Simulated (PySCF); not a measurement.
# hexafluoropropylene (C₃F₆): electronic excitations at several levels of theory

Aim: compute the electronic excitations of hexafluoropropylene (C₃F₆) (`FC(F)=C(F)C(F)(F)F`) at several levels, and see how far they spread and what each costs.

Computed with PySCF 2.14.0, with density-fitted response routines of our own, on a single molecule in the gas phase. Atoms are numbered from 0 throughout.

### Step 1. The molecule as given

9 atoms, charge 0, multiplicity 1; geometry from: GFN2-xTB. The atoms were then displaced at random by about 0.01 Å, so the start is not that level's minimum.

Bonds of the start (Å): F0–C1 1.29, C1–F2 1.30, C1–C3 1.30, C3–F4 1.33, C3–C5 1.55, C5–F6 1.33, C5–F7 1.33, C5–F8 1.31.

### Step 2. Geometry optimisation at PBE0-D3(BJ)/def2-SVP

The job: settings as JSON, then the geometry in Å.

```
{"job": {"xc": "PBE0", "basis": "def2-SVP", "d3": "d3bj", "grid": 1, "shake": 0.01, "kind": "geom"}, "charge": 0, "multiplicity": 1}
F      1.172450     0.966930    -1.463550
C      1.294890     0.450910    -0.283960
F      2.519850     0.554330     0.126590
C      0.357530    -0.118820     0.415210
F      0.578280    -0.645710     1.615400
C     -1.124510    -0.266240    -0.015610
F     -1.936910     0.361720     0.821960
F     -1.472620    -1.548430    -0.037010
F     -1.331160     0.228160    -1.212740
```

On the command line:

```console
> OMP_NUM_THREADS=1 python probes_run.py task.json out
```

One launch serves the whole session: the jobs run in the order shown.

Output:

```text
step   0  E = -712.09662701  max force = 0.065399
step   1  E = -712.09864661  max force = 0.012987
step   2  E = -712.09878447  max force = 0.009467
step   3  E = -712.10035675  max force = 0.003784
step   4  E = -712.10051764  max force = 0.002085
step   5  E = -712.10051343  max force = 0.003197
step   6  E = -712.10058937  max force = 0.000428
step   7  E = -712.10059151  max force = 0.000224
optimisation converged
```

Run time: 59 s. Hardware: 1 thread of Arm Neoverse V1, shared host; peak memory 0.53 GiB.

Step by step:

| step | energy from step 0 (eV) | largest force component (eV/Å) |
| --- | --- | --- |
| 0 | 0.0000 | 3.3630 |
| 1 | -0.0550 | 0.6678 |
| 2 | -0.0587 | 0.4868 |
| 3 | -0.1015 | 0.1946 |
| 4 | -0.1059 | 0.1072 |
| 5 | -0.1058 | 0.1644 |
| 6 | -0.1078 | 0.0220 |
| 7 | -0.1079 | 0.0115 |

Close pairs (by a distance rule), those that changed most:

| bond | before (Å) | after (Å) | change (Å) |
| --- | --- | --- | --- |
| C3–C5 | 1.550 | 1.500 | -0.051 |
| C1–C3 | 1.301 | 1.335 | +0.034 |
| C5–F8 | 1.312 | 1.328 | +0.016 |
| C5–F6 | 1.325 | 1.333 | +0.008 |
| F0–C1 | 1.293 | 1.300 | +0.006 |
| C1–F2 | 1.296 | 1.301 | +0.005 |
| C5–F7 | 1.329 | 1.331 | +0.002 |
| C3–F4 | 1.329 | 1.328 | -0.002 |

The next job starts from the end point, and lists it.

| at the end point | value |
| --- | --- |
| point group (found at 0.08 Å tolerance) | C1 |
| rotational constants (GHz, main isotopes) | 2.571, 1.263, 0.992 |
| dipole moment (D) | 1.06 |

### Step 3. Excited states and response: HF/def2-SVPD

The job: settings as JSON, then the geometry in Å.

```
{"job": {"kind": "uv", "xc": "HF", "basis": "def2-SVPD", "ip": true}, "charge": 0, "multiplicity": 1}
F      1.191459     0.837770    -1.542355
C      1.328115     0.157054    -0.443648
F      2.574352    -0.097450    -0.169357
C      0.323285    -0.246916     0.337274
F      0.591039    -0.926318     1.446005
C     -1.139163     0.008172     0.125850
F     -1.615083     0.833748     1.058159
F     -1.818795    -1.132545     0.220409
F     -1.374865     0.545807    -1.065356
```

Level: TDDFT HF/def2-SVPD, vertical, gas phase, core orbitals frozen in the response.

Output:

```text
final grid: 103248 points
cycle   1  E = -709.3556373684  dE =  2.132e+00  |g| = 1.209e+00  |ddm| = 3.851e+00
cycle   2  E = -709.5695676515  dE = -2.139e-01  |g| = 7.119e-01  |ddm| = 1.868e+00
cycle   3  E = -709.6539128854  dE = -8.435e-02  |g| = 1.008e-01  |ddm| = 7.851e-01
cycle   4  E = -709.6562687233  dE = -2.356e-03  |g| = 2.679e-02  |ddm| = 1.660e-01
cycle   5  E = -709.6565519054  dE = -2.832e-04  |g| = 6.767e-03  |ddm| = 6.427e-02
cycle   6  E = -709.6565693116  dE = -1.741e-05  |g| = 2.555e-03  |ddm| = 1.815e-02
cycle   7  E = -709.6565726891  dE = -3.377e-06  |g| = 6.597e-04  |ddm| = 8.530e-03
cycle   8  E = -709.6565729357  dE = -2.465e-07  |g| = 2.428e-04  |ddm| = 2.138e-03
cycle   9  E = -709.6565729616  dE = -2.594e-08  |g| = 8.054e-05  |ddm| = 6.326e-04
cycle  10  E = -709.6565729656  dE = -3.992e-09  |g| = 3.200e-05  |ddm| = 2.283e-04
cycle  11  E = -709.6565729661  dE = -5.248e-10  |g| = 8.037e-06  |ddm| = 1.042e-04
converged SCF energy = -709.6565729661

Static polarisability (au): isotropic 38.413, principal 30.286 35.923 49.031

Singlet excitations
state   eV       nm        f      main configurations
  1   8.0066    154.9   0.01221   H->L+2 0.28, H->L+14 0.24, H->L 0.15
  2   8.3774    148.0   0.53026   H->L+3 0.78, H->L+4 0.17
  3   8.7314    142.0   0.03859   H->L 0.69
  4  10.6598    116.3   0.01253   H->L+1 0.64, H->L+5 0.12
  5  10.9235    113.5   0.00258   H->L+4 0.70, H->L+8 0.14, H->L+3 0.10
  6  11.3156    109.6   0.00012   H->L+2 0.56, H->L+1 0.16
  7  11.8219    104.9   0.00059   H-1->L+3 0.55, H-1->L+4 0.14
  8  12.0885    102.6   0.08558   H->L+7 0.50, H->L 0.08
  9  12.2934    100.9   0.00020   H->L+6 0.73
 10  12.4671     99.4   0.00401   H->L+5 0.65, H->L+7 0.14

Triplet excitations (Tamm-Dancoff, eV): 3.9643 7.3288 8.1863 10.1876
Vertical ionisation energy (delta-SCF) = 10.3651 eV
```

It took 25 s on 1 thread of Arm Neoverse V1, shared host; peak memory 0.86 GiB.

Frontier orbitals and where they lie:

| orbital | eV | atoms |
| --- | --- | --- |
| HOMO−3 | -18.77 | F7 30 %, F8 29 %, F6 17 % |
| HOMO−2 | -18.41 | F6 38 %, F7 37 %, F8 25 % |
| HOMO−1 | -16.74 | F4 20 %, C3 19 %, C5 15 % |
| HOMO | -11.73 | C3 37 %, C1 28 %, F4 12 % |
| LUMO | 2.22 | C1 41 %, C3 14 %, F2 11 % |
| LUMO+1 | 3.11 | F7 17 %, F6 14 %, C5 14 % |
| LUMO+2 | 3.30 | F4 23 %, F8 19 %, F0 14 % |

With each of the 10 states as a Gaussian band of 0.4 eV half-width at 1/e, the curve within the window shown has maxima at 148 nm (ε 22,000), 116 nm (ε 580), 103 nm (ε 3,500) L/(mol cm). Beyond the last state computed it falls off for lack of states. The curve at chosen wavelengths:

(nm, ε (L/mol/cm)): (100, 2069), (103, 3483), (105, 2158), (108, 381), (111, 195), (113, 383), (116, 579), (119, 374), (121, 181), (124, 34), (127, 5), (129, 14), (132, 136), (135, 802), (138, 3196), (140, 6553), (143, 14121), (146, 20982), (148, 22393), (151, 18722), (154, 11603), (156, 7289), (159, 3012), (162, 1038), (164, 472), (167, 133)

Further results of this job:

| property | computed |
| --- | --- |
| dipole moment (D) | 1.12 |
| polarisability (Å³) | 5.69 |
| HOMO–LUMO gap (eV) | 13.95 |
| −ε(HOMO) (eV) | 11.73 |

### Step 4. TDDFT and polarisability: LDA/def2-SVPD

Same as in step 3 but for these lines:

```diff
@@ -1,2 +1,2 @@
-{"job": {"kind": "uv", "xc": "HF", "basis": "def2-SVPD", "ip": true}, "charge": 0, "multiplicity": 1}
+{"job": {"kind": "uv", "xc": "LDA", "basis": "def2-SVPD", "ip": true}, "charge": 0, "multiplicity": 1}
 F      1.191459     0.837770    -1.542355
```

Method: TDDFT LDA/def2-SVPD, vertical, gas phase, core orbitals frozen in the response.

Output:

```text
coarse grid: 9776 points
cycle   1  E = -707.9054907478  dE =  1.581e+00  |g| = 9.102e-01  |ddm| = 4.262e+00
cycle   2  E = -707.4587419184  dE =  4.467e-01  |g| = 1.900e+00  |ddm| = 2.720e+00
cycle   3  E = -708.0424447580  dE = -5.837e-01  |g| = 1.621e-01  |ddm| = 1.853e+00
cycle   4  E = -708.0450755063  dE = -2.631e-03  |g| = 1.108e-01  |ddm| = 2.758e-01
cycle   5  E = -708.0471076289  dE = -2.032e-03  |g| = 3.367e-02  |ddm| = 1.249e-01
cycle   6  E = -708.0473208051  dE = -2.132e-04  |g| = 1.372e-02  |ddm| = 4.703e-02
cycle   7  E = -708.0473658785  dE = -4.507e-05  |g| = 3.254e-03  |ddm| = 1.811e-02
cycle   8  E = -708.0473679852  dE = -2.107e-06  |g| = 6.144e-04  |ddm| = 3.923e-03
final grid: 103248 points
cycle   9  E = -708.0814209510  dE = -6.210e-05  |g| = 4.950e-03  |ddm| = 8.156e-02
cycle  10  E = -708.0814120638  dE =  8.887e-06  |g| = 8.979e-03  |ddm| = 1.018e-02
cycle  11  E = -708.0814242600  dE = -1.220e-05  |g| = 1.093e-03  |ddm| = 7.410e-03
cycle  12  E = -708.0814244766  dE = -2.166e-07  |g| = 4.667e-04  |ddm| = 1.623e-03
cycle  13  E = -708.0814245220  dE = -4.540e-08  |g| = 2.063e-04  |ddm| = 7.552e-04
cycle  14  E = -708.0814245318  dE = -9.828e-09  |g| = 5.446e-05  |ddm| = 2.573e-04
cycle  15  E = -708.0814245323  dE = -4.673e-10  |g| = 9.033e-06  |ddm| = 4.877e-05
converged SCF energy = -708.0814245323

Static polarisability (au): isotropic 44.767, principal 34.752 43.239 56.311

Singlet excitations
state   eV       nm        f      main configurations
  1   6.4995    190.8   0.00434   H->L+1 0.99
  2   6.9963    177.2   0.00976   H->L+2 0.99
  3   7.1625    173.1   0.33328   H->L 0.92
  4   8.0507    154.0   0.00130   H->L+3 0.99
  5   8.1872    151.4   0.00486   H-1->L 0.98
  6   8.5349    145.3   0.00199   H-2->L 0.99
  7   8.9265    138.9   0.00324   H->L+4 0.96
  8   8.9886    137.9   0.00448   H->L+5 0.94
  9   9.0142    137.5   0.00122   H-3->L 0.95
 10   9.1349    135.7   0.01284   H-4->L 0.94

Triplet excitations (Tamm-Dancoff, eV): 4.5799 6.1015 6.7849 7.8357
Vertical ionisation energy (delta-SCF) = 10.8747 eV
Vertical electron affinity (delta-SCF) = -1.3967 eV
```

Wall time 78 s (1 thread of Arm Neoverse V1, shared host); peak memory 0.64 GiB.

This run: HOMO -7.22 eV, LUMO -1.99 eV; lowest singlet 6.50 eV.

### Step 5. TDDFT and polarisability: PBE/def2-SVPD

Same as in step 4 but for these lines:

```diff
@@ -1,2 +1,2 @@
-{"job": {"kind": "uv", "xc": "LDA", "basis": "def2-SVPD", "ip": true}, "charge": 0, "multiplicity": 1}
+{"job": {"kind": "uv", "xc": "PBE", "basis": "def2-SVPD", "ip": true}, "charge": 0, "multiplicity": 1}
 F      1.191459     0.837770    -1.542355
```

With the program's defaults for keys left out, this is: TDDFT PBE/def2-SVPD, vertical, gas phase, core orbitals frozen in the response.

Output:

```text
coarse grid: 9776 points
cycle   1  E = -711.8727097708  dE =  1.614e+00  |g| = 9.743e-01  |ddm| = 4.096e+00
cycle   2  E = -711.3783505268  dE =  4.944e-01  |g| = 2.004e+00  |ddm| = 2.684e+00
cycle   3  E = -712.0271143102  dE = -6.488e-01  |g| = 1.594e-01  |ddm| = 1.885e+00
cycle   4  E = -712.0298267759  dE = -2.712e-03  |g| = 1.083e-01  |ddm| = 2.734e-01
cycle   5  E = -712.0317183999  dE = -1.892e-03  |g| = 3.064e-02  |ddm| = 1.164e-01
cycle   6  E = -712.0318858556  dE = -1.675e-04  |g| = 1.423e-02  |ddm| = 4.602e-02
cycle   7  E = -712.0319359236  dE = -5.007e-05  |g| = 3.068e-03  |ddm| = 1.912e-02
cycle   8  E = -712.0319378380  dE = -1.914e-06  |g| = 6.194e-04  |ddm| = 3.874e-03
final grid: 103248 points
cycle   9  E = -712.1568902650  dE = -4.430e-05  |g| = 1.379e-02  |ddm| = 1.070e-01
cycle  10  E = -712.1567929582  dE =  9.731e-05  |g| = 2.795e-02  |ddm| = 3.296e-02
cycle  11  E = -712.1569212573  dE = -1.283e-04  |g| = 1.492e-03  |ddm| = 2.293e-02
cycle  12  E = -712.1569216561  dE = -3.988e-07  |g| = 6.846e-04  |ddm| = 2.360e-03
cycle  13  E = -712.1569217605  dE = -1.044e-07  |g| = 2.635e-04  |ddm| = 1.003e-03
cycle  14  E = -712.1569217743  dE = -1.379e-08  |g| = 3.461e-05  |ddm| = 2.881e-04
cycle  15  E = -712.1569217744  dE = -1.723e-10  |g| = 1.611e-05  |ddm| = 4.238e-05
converged SCF energy = -712.1569217744

Static polarisability (au): isotropic 44.800, principal 34.704 43.313 56.384

Singlet excitations
state   eV       nm        f      main configurations
  1   6.4695    191.6   0.00583   H->L+1 0.98
  2   6.8469    181.1   0.00443   H->L+2 0.99
  3   7.1921    172.4   0.33610   H->L 0.92
  4   7.7567    159.8   0.00128   H->L+3 1.00
  5   8.2448    150.4   0.00418   H-1->L 0.97
  6   8.5964    144.2   0.00218   H-2->L 0.99
  7   8.6691    143.0   0.00328   H->L+5 0.79, H->L+4 0.19
  8   8.6920    142.6   0.00650   H->L+4 0.77, H->L+5 0.20
  9   9.0611    136.8   0.00049   H-3->L 0.98
 10   9.1557    135.4   0.00014   H->L+6 0.97

Triplet excitations (Tamm-Dancoff, eV): 4.4055 6.0415 6.5975 7.6912
Vertical ionisation energy (delta-SCF) = 10.5482 eV
Vertical electron affinity (delta-SCF) = -1.6065 eV
```

It took 1.9 min on 1 thread of Arm Neoverse V1, shared host; peak memory 0.71 GiB.

Key values: HOMO -6.97 eV, LUMO -1.66 eV; lowest singlet 6.47 eV.

### Step 6. TDDFT and polarisability: B3LYP/def2-SVPD

Same as in step 5 but for these lines:

```diff
@@ -1,2 +1,2 @@
-{"job": {"kind": "uv", "xc": "PBE", "basis": "def2-SVPD", "ip": true}, "charge": 0, "multiplicity": 1}
+{"job": {"kind": "uv", "xc": "B3LYP", "basis": "def2-SVPD", "ip": true}, "charge": 0, "multiplicity": 1}
 F      1.191459     0.837770    -1.542355
```

Level: TDDFT B3LYP/def2-SVPD, vertical, gas phase, core orbitals frozen in the response.

Output:

```text
coarse grid: 9776 points
cycle   1  E = -712.5391011672  dE =  1.731e+00  |g| = 1.074e+00  |ddm| = 3.947e+00
cycle   2  E = -712.2329855372  dE =  3.061e-01  |g| = 1.772e+00  |ddm| = 2.551e+00
cycle   3  E = -712.7348618226  dE = -5.019e-01  |g| = 1.095e-01  |ddm| = 1.603e+00
cycle   4  E = -712.7362128593  dE = -1.351e-03  |g| = 6.353e-02  |ddm| = 1.477e-01
cycle   5  E = -712.7368769847  dE = -6.641e-04  |g| = 1.267e-02  |ddm| = 6.122e-02
cycle   6  E = -712.7369022386  dE = -2.525e-05  |g| = 3.471e-03  |ddm| = 1.490e-02
cycle   7  E = -712.7369044219  dE = -2.183e-06  |g| = 1.341e-03  |ddm| = 4.683e-03
final grid: 103248 points
cycle   8  E = -712.8281745929  dE = -3.878e-05  |g| = 6.818e-03  |ddm| = 7.904e-02
cycle   9  E = -712.8281638507  dE =  1.074e-05  |g| = 1.064e-02  |ddm| = 1.242e-02
cycle  10  E = -712.8281817282  dE = -1.788e-05  |g| = 5.073e-04  |ddm| = 8.230e-03
cycle  11  E = -712.8281817676  dE = -3.944e-08  |g| = 2.085e-04  |ddm| = 6.559e-04
cycle  12  E = -712.8281817736  dE = -6.016e-09  |g| = 6.998e-05  |ddm| = 2.055e-04
cycle  13  E = -712.8281817745  dE = -8.654e-10  |g| = 1.974e-05  |ddm| = 8.390e-05
converged SCF energy = -712.8281817745

Static polarisability (au): isotropic 42.820, principal 33.313 41.121 54.025

Singlet excitations
state   eV       nm        f      main configurations
  1   6.8967    179.8   0.00719   H->L+1 0.75, H->L+2 0.23
  2   7.3550    168.6   0.00854   H->L+2 0.74, H->L+1 0.24
  3   7.5264    164.7   0.39086   H->L 0.95
  4   8.5096    145.7   0.00257   H->L+3 0.98
  5   9.0993    136.3   0.00323   H-1->L 0.92
  6   9.3020    133.3   0.00554   H->L+4 0.76, H->L+5 0.18
  7   9.3047    133.2   0.00553   H->L+5 0.69, H->L+4 0.20
  8   9.9021    125.2   0.00018   H->L+6 0.80, H->L+7 0.14
  9  10.0361    123.5   0.00853   H->L+7 0.68, H->L+6 0.12, H-2->L 0.12
 10  10.0403    123.5   0.00339   H-2->L 0.86, H->L+7 0.10

Triplet excitations (Tamm-Dancoff, eV): 4.3960 6.4490 7.0812 8.4242
Vertical ionisation energy (delta-SCF) = 10.9476 eV
```

Wall time 70 s (1 thread of Arm Neoverse V1, shared host); peak memory 0.86 GiB.

Key values: HOMO -8.24 eV, LUMO -1.00 eV; lowest singlet 6.90 eV.

### Step 7. Ultraviolet spectrum: PBE0/def2-SVPD

Same as in step 6 but for these lines:

```diff
@@ -1,2 +1,2 @@
-{"job": {"kind": "uv", "xc": "B3LYP", "basis": "def2-SVPD", "ip": true}, "charge": 0, "multiplicity": 1}
+{"job": {"kind": "uv", "xc": "PBE0", "basis": "def2-SVPD", "ip": true}, "charge": 0, "multiplicity": 1}
 F      1.191459     0.837770    -1.542355
```

With the program's defaults for keys left out, this is: TDDFT PBE0/def2-SVPD, vertical, gas phase, core orbitals frozen in the response.

Output:

```text
coarse grid: 9776 points
cycle   1  E = -711.8641528690  dE =  1.754e+00  |g| = 1.031e+00  |ddm| = 3.952e+00
cycle   2  E = -711.6492441634  dE =  2.149e-01  |g| = 1.571e+00  |ddm| = 2.367e+00
cycle   3  E = -712.0485048345  dE = -3.993e-01  |g| = 1.009e-01  |ddm| = 1.468e+00
cycle   4  E = -712.0497424519  dE = -1.238e-03  |g| = 5.169e-02  |ddm| = 1.285e-01
cycle   5  E = -712.0501875442  dE = -4.451e-04  |g| = 1.224e-02  |ddm| = 5.511e-02
cycle   6  E = -712.0502129136  dE = -2.537e-05  |g| = 2.876e-03  |ddm| = 1.456e-02
cycle   7  E = -712.0502144433  dE = -1.530e-06  |g| = 1.190e-03  |ddm| = 4.268e-03
final grid: 103248 points
cycle   8  E = -712.1431579640  dE = -3.488e-05  |g| = 7.090e-03  |ddm| = 7.536e-02
cycle   9  E = -712.1431477387  dE =  1.023e-05  |g| = 1.072e-02  |ddm| = 1.522e-02
cycle  10  E = -712.1431665590  dE = -1.882e-05  |g| = 3.764e-04  |ddm| = 8.768e-03
cycle  11  E = -712.1431665750  dE = -1.598e-08  |g| = 2.446e-04  |ddm| = 5.721e-04
cycle  12  E = -712.1431665843  dE = -9.304e-09  |g| = 3.740e-05  |ddm| = 2.079e-04
cycle  13  E = -712.1431665845  dE = -2.251e-10  |g| = 1.185e-05  |ddm| = 4.973e-05
converged SCF energy = -712.1431665845

Static polarisability (au): isotropic 42.337, principal 33.002 40.607 53.401

Singlet excitations
state   eV       nm        f      main configurations
  1   7.0166    176.7   0.00575   H->L+1 0.66, H->L+2 0.31
  2   7.5682    163.8   0.01556   H->L+2 0.64, H->L+1 0.32
  3   7.6426    162.2   0.39719   H->L 0.95
  4   8.8349    140.3   0.00309   H->L+3 0.96
  5   9.2923    133.4   0.00404   H-1->L 0.93
  6   9.5545    129.8   0.00505   H->L+5 0.87
  7   9.5812    129.4   0.00477   H->L+4 0.96
  8  10.1972    121.6   0.00017   H->L+6 0.69, H->L+7 0.21
  9  10.3460    119.8   0.01487   H->L+7 0.62, H->L+6 0.23, H->L+8 0.09
 10  10.3829    119.4   0.00138   H-2->L 0.89

Triplet excitations (Tamm-Dancoff, eV): 4.3557 6.4814 7.2723 8.7110
Vertical ionisation energy (delta-SCF) = 10.8918 eV
```

Wall time 69 s (1 thread of Arm Neoverse V1, shared host); peak memory 0.85 GiB.

In short: HOMO -8.43 eV, LUMO -0.68 eV; lowest singlet 7.02 eV.

### Step 8. Ultraviolet spectrum: BHandHLYP/def2-SVPD

Same as in step 7 but for these lines:

```diff
@@ -1,2 +1,2 @@
-{"job": {"kind": "uv", "xc": "PBE0", "basis": "def2-SVPD", "ip": true}, "charge": 0, "multiplicity": 1}
+{"job": {"kind": "uv", "xc": "BHandHLYP", "basis": "def2-SVPD", "ip": true}, "charge": 0, "multiplicity": 1}
 F      1.191459     0.837770    -1.542355
```

Level: TDDFT BHandHLYP/def2-SVPD, vertical, gas phase, core orbitals frozen in the response.

Output:

```text
coarse grid: 9776 points
cycle   1  E = -712.2429981584  dE =  1.893e+00  |g| = 1.123e+00  |ddm| = 3.803e+00
cycle   2  E = -712.2105207645  dE =  3.248e-02  |g| = 1.277e+00  |ddm| = 2.200e+00
cycle   3  E = -712.4736219907  dE = -2.631e-01  |g| = 9.661e-02  |ddm| = 1.182e+00
cycle   4  E = -712.4749784470  dE = -1.356e-03  |g| = 3.507e-02  |ddm| = 1.165e-01
cycle   5  E = -712.4752040078  dE = -2.256e-04  |g| = 1.238e-02  |ddm| = 5.076e-02
cycle   6  E = -712.4752332777  dE = -2.927e-05  |g| = 1.407e-03  |ddm| = 1.463e-02
cycle   7  E = -712.4752338541  dE = -5.764e-07  |g| = 7.575e-04  |ddm| = 3.461e-03
final grid: 103248 points
cycle   8  E = -712.5354571849  dE = -1.852e-05  |g| = 3.691e-03  |ddm| = 5.215e-02
cycle   9  E = -712.5354569019  dE =  2.831e-07  |g| = 3.998e-03  |ddm| = 5.986e-03
cycle  10  E = -712.5354593222  dE = -2.420e-06  |g| = 2.122e-04  |ddm| = 2.935e-03
cycle  11  E = -712.5354593298  dE = -7.620e-09  |g| = 1.173e-04  |ddm| = 3.981e-04
cycle  12  E = -712.5354593324  dE = -2.577e-09  |g| = 2.671e-05  |ddm| = 1.417e-04
cycle  13  E = -712.5354593326  dE = -1.419e-10  |g| = 5.196e-06  |ddm| = 3.397e-05
converged SCF energy = -712.5354593326

Static polarisability (au): isotropic 40.628, principal 31.764 38.639 51.480

Singlet excitations
state   eV       nm        f      main configurations
  1   7.3848    167.9   0.00803   H->L+2 0.47, H->L+1 0.32, H->L+9 0.09
  2   7.9303    156.3   0.44404   H->L 0.96
  3   7.9903    155.2   0.02610   H->L+1 0.63, H->L+2 0.26
  4   9.4981    130.5   0.00596   H->L+3 0.79, H->L+5 0.10
  5  10.0654    123.2   0.00383   H->L+4 0.91
  6  10.1148    122.6   0.00034   H->L+5 0.40, H->L+3 0.15, H-1->L 0.12
  7  10.2986    120.4   0.00760   H-1->L 0.80
  8  10.9296    113.4   0.00307   H->L+6 0.83
  9  10.9790    112.9   0.03308   H->L+9 0.67, H->L+5 0.21
 10  11.1720    111.0   0.02854   H->L+7 0.82, H->L+5 0.10

Triplet excitations (Tamm-Dancoff, eV): 4.3148 6.8593 7.6561 9.3110
Vertical ionisation energy (delta-SCF) = 11.1010 eV
```

Wall time 71 s (1 thread of Arm Neoverse V1, shared host); peak memory 0.85 GiB.

Key values: HOMO -9.82 eV, LUMO 0.40 eV; lowest singlet 7.38 eV.

### Step 9. Ultraviolet spectrum: CAM-B3LYP/def2-SVPD

Same as in step 8 but for these lines:

```diff
@@ -1,2 +1,2 @@
-{"job": {"kind": "uv", "xc": "BHandHLYP", "basis": "def2-SVPD", "ip": true}, "charge": 0, "multiplicity": 1}
+{"job": {"kind": "uv", "xc": "CAM-B3LYP", "basis": "def2-SVPD", "ip": true}, "charge": 0, "multiplicity": 1}
 F      1.191459     0.837770    -1.542355
```

Method: TDDFT CAM-B3LYP/def2-SVPD, vertical, gas phase, core orbitals frozen in the response.

Output:

```text
coarse grid: 9776 points
cycle   1  E = -712.3143697520  dE =  1.880e+00  |g| = 1.154e+00  |ddm| = 3.834e+00
cycle   2  E = -712.2032401878  dE =  1.111e-01  |g| = 1.499e+00  |ddm| = 2.416e+00
cycle   3  E = -712.5557459860  dE = -3.525e-01  |g| = 1.043e-01  |ddm| = 1.322e+00
cycle   4  E = -712.5572591687  dE = -1.513e-03  |g| = 3.871e-02  |ddm| = 1.208e-01
cycle   5  E = -712.5575140682  dE = -2.549e-04  |g| = 1.407e-02  |ddm| = 5.360e-02
cycle   6  E = -712.5575491618  dE = -3.509e-05  |g| = 1.834e-03  |ddm| = 1.533e-02
cycle   7  E = -712.5575499312  dE = -7.694e-07  |g| = 7.964e-04  |ddm| = 4.200e-03
final grid: 103248 points
cycle   8  E = -712.6501183306  dE = -3.365e-05  |g| = 5.548e-03  |ddm| = 5.813e-02
cycle   9  E = -712.6501159625  dE =  2.368e-06  |g| = 6.843e-03  |ddm| = 8.639e-03
cycle  10  E = -712.6501229695  dE = -7.007e-06  |g| = 3.171e-04  |ddm| = 4.771e-03
cycle  11  E = -712.6501229863  dE = -1.681e-08  |g| = 1.547e-04  |ddm| = 5.556e-04
cycle  12  E = -712.6501229907  dE = -4.363e-09  |g| = 4.554e-05  |ddm| = 1.872e-04
cycle  13  E = -712.6501229911  dE = -3.815e-10  |g| = 5.855e-06  |ddm| = 4.935e-05
converged SCF energy = -712.6501229911

Static polarisability (au): isotropic 42.406, principal 33.062 40.601 53.555

Singlet excitations
state   eV       nm        f      main configurations
  1   7.0736    175.3   0.00672   H->L+2 0.45, H->L+1 0.41
  2   7.6334    162.4   0.27002   H->L 0.65, H->L+1 0.15, H->L+2 0.14
  3   7.6472    162.1   0.15590   H->L+1 0.38, H->L 0.32, H->L+2 0.22
  4   9.1514    135.5   0.00482   H->L+3 0.78, H->L+5 0.13
  5   9.5574    129.7   0.00454   H-1->L 0.92
  6   9.7177    127.6   0.00369   H->L+4 0.89
  7   9.8057    126.4   0.00187   H->L+5 0.52, H->L+3 0.15, H->L+7 0.11
  8  10.5089    118.0   0.00106   H->L+6 0.52, H->L+9 0.14, H->L+7 0.10
  9  10.6423    116.5   0.03440   H->L+9 0.39, H->L+6 0.24, H->L+8 0.14
 10  10.7179    115.7   0.00818   H-1->L+1 0.43, H-1->L+2 0.43

Triplet excitations (Tamm-Dancoff, eV): 4.3331 6.5841 7.3396 8.9718
Vertical ionisation energy (delta-SCF) = 11.0606 eV
```

It took 83 s on 1 thread of Arm Neoverse V1, shared host; peak memory 0.98 GiB.

Key values: HOMO -9.90 eV, LUMO 0.42 eV; lowest singlet 7.07 eV.

[end of part 1 of 2]
